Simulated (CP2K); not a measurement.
# GFN1-xTB run of SnSiH6O (SMILES [SiH3][O][SnH3])

What is the energy change on altering one bond length of SnSiH6O at GFN1-xTB? 

The calculation is run with CP2K 2026.2.

6 further runs of the same task are left out: 1 that didn't finish, 5 set aside as unsound or not needed.

## Step 1: The structure to begin with

SnSiH6O: 9 atoms, total charge 0, spin state singlet. SMILES: `[SiH3][O][SnH3]`. The shape is that of a PBE0-D4/def2-TZVP optimisation.

Bond lengths: Si1–O2 1.627 Å, O2–Sn3 1.963 Å, Si1–H4 1.492 Å, Si1–H5 1.486 Å, Si1–H6 1.492 Å, Sn3–H7 1.699 Å, Sn3–H8 1.705 Å, Sn3–H9 1.705 Å. Some angles: Si1–O2–Sn3 136.6°, O2–Si1–H4 111.4°, O2–Si1–H5 109.0°, O2–Si1–H6 111.4°, O2–Sn3–H7 103.7°, O2–Sn3–H8 106.7°, O2–Sn3–H9 106.7°, H4–Si1–H5 108.8°, H4–Si1–H6 107.4°, H5–Si1–H6 108.8°.

## Step 2: The energy at GFN1-xTB

qs.inp

```
&GLOBAL
    PROJECT qs
    RUN_TYPE ENERGY
    PRINT_LEVEL MEDIUM
&END GLOBAL

&FORCE_EVAL
    METHOD QUICKSTEP
    &DFT
        &QS
            METHOD XTB
            EPS_DEFAULT 1.0E-10
            &XTB
                GFN_TYPE 1
                CHECK_ATOMIC_CHARGES F
            &END XTB
        &END QS
        &POISSON
            PERIODIC NONE
            POISSON_SOLVER ANALYTIC
        &END POISSON
        &SCF
            SCF_GUESS ATOMIC
            EPS_SCF 1.0E-06
            MAX_SCF 100
            ADDED_MOS 8
            &DIAGONALIZATION
                ALGORITHM STANDARD
            &END DIAGONALIZATION
            &MIXING
                METHOD DIRECT_P_MIXING
                ALPHA 0.4
            &END MIXING
        &END SCF
        &PRINT
            &MOMENTS
                PERIODIC F
                REFERENCE COM
                MAX_MOMENT 1
            &END MOMENTS
            &MO ON
                ENERGIES T
                OCCUPATION_NUMBERS T
                NDIGITS 6
                &EACH
                    QS_SCF 0
                &END EACH
                ADD_LAST NUMERIC
            &END MO
            &HIRSHFELD OFF
            &END HIRSHFELD
        &END PRINT
    &END DFT
    &SUBSYS
        &CELL
            ABC 12.3 12.5 12.5
            PERIODIC NONE
        &END CELL
        &COORD
            UNIT bohr
            Si    -1.3369812     2.0906040    -1.8175386
            O      1.0385935     0.4397393    -0.7766774
            Sn     1.5818897    -2.1650592     1.8073341
            H     -3.3750509     0.4310465    -2.8383686
            H     -0.4403062     3.7872001    -3.8671355
            H     -2.4747853     3.6611554     0.2290348
            H      4.7124100    -2.8342112     1.5682837
            H     -0.3136945    -4.6504270     1.0293338
            H      0.7749767    -0.8473532     4.6336085
        &END COORD
        &TOPOLOGY
            &CENTER_COORDINATES
            &END CENTER_COORDINATES
        &END TOPOLOGY
    &END SUBSYS
&END FORCE_EVAL
```

Run with:

```sh
$ OMP_NUM_THREADS=1 cp2k.psmp qs.inp > qs.out
```

The log of the run, cut to the lines that bear on the results:

```text
CP2K| version string:                                       CP2K version 2026.2
[...]
 GLOBAL| Method name                                                        CP2K
[...]
 GLOBAL| Run type                                                         ENERGY
[...]
                             - Atoms:                                          9
[...]
                             - Spherical basis functions:                     34
[...]
 Number of electrons:                                                         20
[...]
     1 P_Mix/Diag. 0.40E+00    0.0     0.97254598       -12.1954290803 -1.22E+01
[...]
    13 DIIS/Diag.  0.58E-06    0.0     0.00000093       -12.3567014113 -3.03E-12
  *** SCF run converged in    13 steps ***
[...]
 TB_DIPOLE| Moment [Debye]          0.67699086      -2.53786313       2.47416628
 TB_DIPOLE| Derivative [a.u.]       0.00000000       0.00000000       0.00000000
[...]
 ENERGY| Total FORCE_EVAL ( QS ) energy [hartree]            -12.356701411258674
[...]
```

Wall time 0.28 s (1 thread of Arm Neoverse V2, shared host).

## Step 3: The distorted shape

run.inp

```
&GLOBAL
    PROJECT run
    RUN_TYPE ENERGY
    PRINT_LEVEL MEDIUM
&END GLOBAL

&FORCE_EVAL
    METHOD Quickstep
    &DFT
        CHARGE 0
        MULTIPLICITY 1
        &QS
            METHOD XTB
            EPS_DEFAULT 1.0E-10
            &XTB
                GFN_TYPE 1
                CHECK_ATOMIC_CHARGES F
            &END XTB
        &END QS
        ! isolated system
        &POISSON
            PERIODIC NONE
            POISSON_SOLVER ANALYTIC
        &END POISSON
        ! self-consistent field
        &SCF
            SCF_GUESS ATOMIC
            EPS_SCF 1.0E-06
            MAX_SCF 100
            ADDED_MOS 8
            &DIAGONALIZATION
                ALGORITHM STANDARD
            &END DIAGONALIZATION
            &MIXING
                METHOD DIRECT_P_MIXING
                ALPHA 0.4
            &END MIXING
        &END SCF
        ! extra output
        &PRINT
            &MOMENTS
                PERIODIC F
                REFERENCE COM
                MAX_MOMENT 1
            &END MOMENTS
            &MO ON
                ENERGIES T
                OCCUPATION_NUMBERS T
                NDIGITS 6
                &EACH
                    QS_SCF 0
                &END EACH
                ADD_LAST NUMERIC
            &END MO
            &HIRSHFELD OFF
            &END HIRSHFELD
        &END PRINT
    &END DFT
    &SUBSYS
        &CELL
            ABC [angstrom] 12.3 13.2 13.4
            PERIODIC NONE
        &END CELL
        &COORD
            UNIT bohr
            Si    -2.0543156     0.7333385    -0.1778743
            O      0.3212591    -0.9175263     0.8629869
            Sn     0.8645554    -3.5223248     3.4469984
            H     -4.0923852    -0.9262190    -1.1987043
            H     -0.4403062     3.7872001    -3.8671355
            H     -3.1921197     2.3038898     1.8686991
            H      3.9950757    -4.1914768     3.2079480
            H     -1.0310289    -6.0076926     2.6689982
            H      0.0576423    -2.2046187     6.2732728
        &END COORD
        &TOPOLOGY
            &CENTER_COORDINATES
            &END CENTER_COORDINATES
        &END TOPOLOGY
    &END SUBSYS
&END FORCE_EVAL
```

Run with:

```sh
$ OMP_NUM_THREADS=1 cp2k.psmp -i run.inp > run.out 2>&1
```

The log of the run, cut to the lines that bear on the results:

```text
CP2K| version string:                                       CP2K version 2026.2
[...]
 GLOBAL| Method name                                                        CP2K
[...]
 GLOBAL| Run type                                                         ENERGY
[...]
                             - Atoms:                                          9
[...]
                             - Spherical basis functions:                     34
[...]
 Number of electrons:                                                         20
[...]
     1 P_Mix/Diag. 0.40E+00    0.0     1.36462654       -12.0116365701 -1.20E+01
[...]
    21 DIIS/Diag.  0.14E-06    0.0     0.00000034       -12.2347797598 -2.94E-12
  *** SCF run converged in    21 steps ***
[...]
 TB_DIPOLE| Moment [Debye]         -0.06710574      -3.81351044       4.03581495
 TB_DIPOLE| Derivative [a.u.]       0.00000000       0.00000000       0.00000000
[...]
 ENERGY| Total FORCE_EVAL ( QS ) energy [hartree]            -12.234779759781308
[...]
```

Wall time 0.28 s (1 thread of Arm Neoverse V2, shared host).

## Step 4: Results

At GFN1-xTB:

| quantity | value |
| --- | --- |
| first shape: total energy | -12.35670 Eh |
| first shape: dipole moment (from atomic charges alone) | 3.61 D |
| first shape: HOMO energy | -11.74 eV |
| first shape: LUMO energy | -5.50 eV |
| first shape: HOMO–LUMO gap | 6.24 eV |
| first shape: dispersion energy | -6.60 kJ/mol |
| distorted shape: total energy | -12.23478 Eh |
| distorted shape: dipole moment (from atomic charges alone) | 5.55 D |
| distorted shape: HOMO energy | -9.89 eV |
| distorted shape: LUMO energy | -6.93 eV |
| distorted shape: HOMO–LUMO gap | 2.96 eV |
| distorted shape: dispersion energy | -7.18 kJ/mol |
| energy change with the Si1–H5 bond stretched from 1.486 to 2.674 Å | 3.318 eV |

One bond (distorted shape) is far stretched, which a spin-restricted single reference describes badly. With the Si1–H5 bond stretched from 1.486 to 2.674 Å the energy rises by 3.32 eV (77 kcal/mol). The first shape isn't relaxed at this level, so the change isn't measured from a minimum. A restricted reference can't describe the breaking bond well at this length. The dipole (first shape) comes from point charges on the atoms alone, without atomic dipoles, so it is partial. The dipole (distorted shape) comes from point charges on the atoms alone, without atomic dipoles, so it is partial.
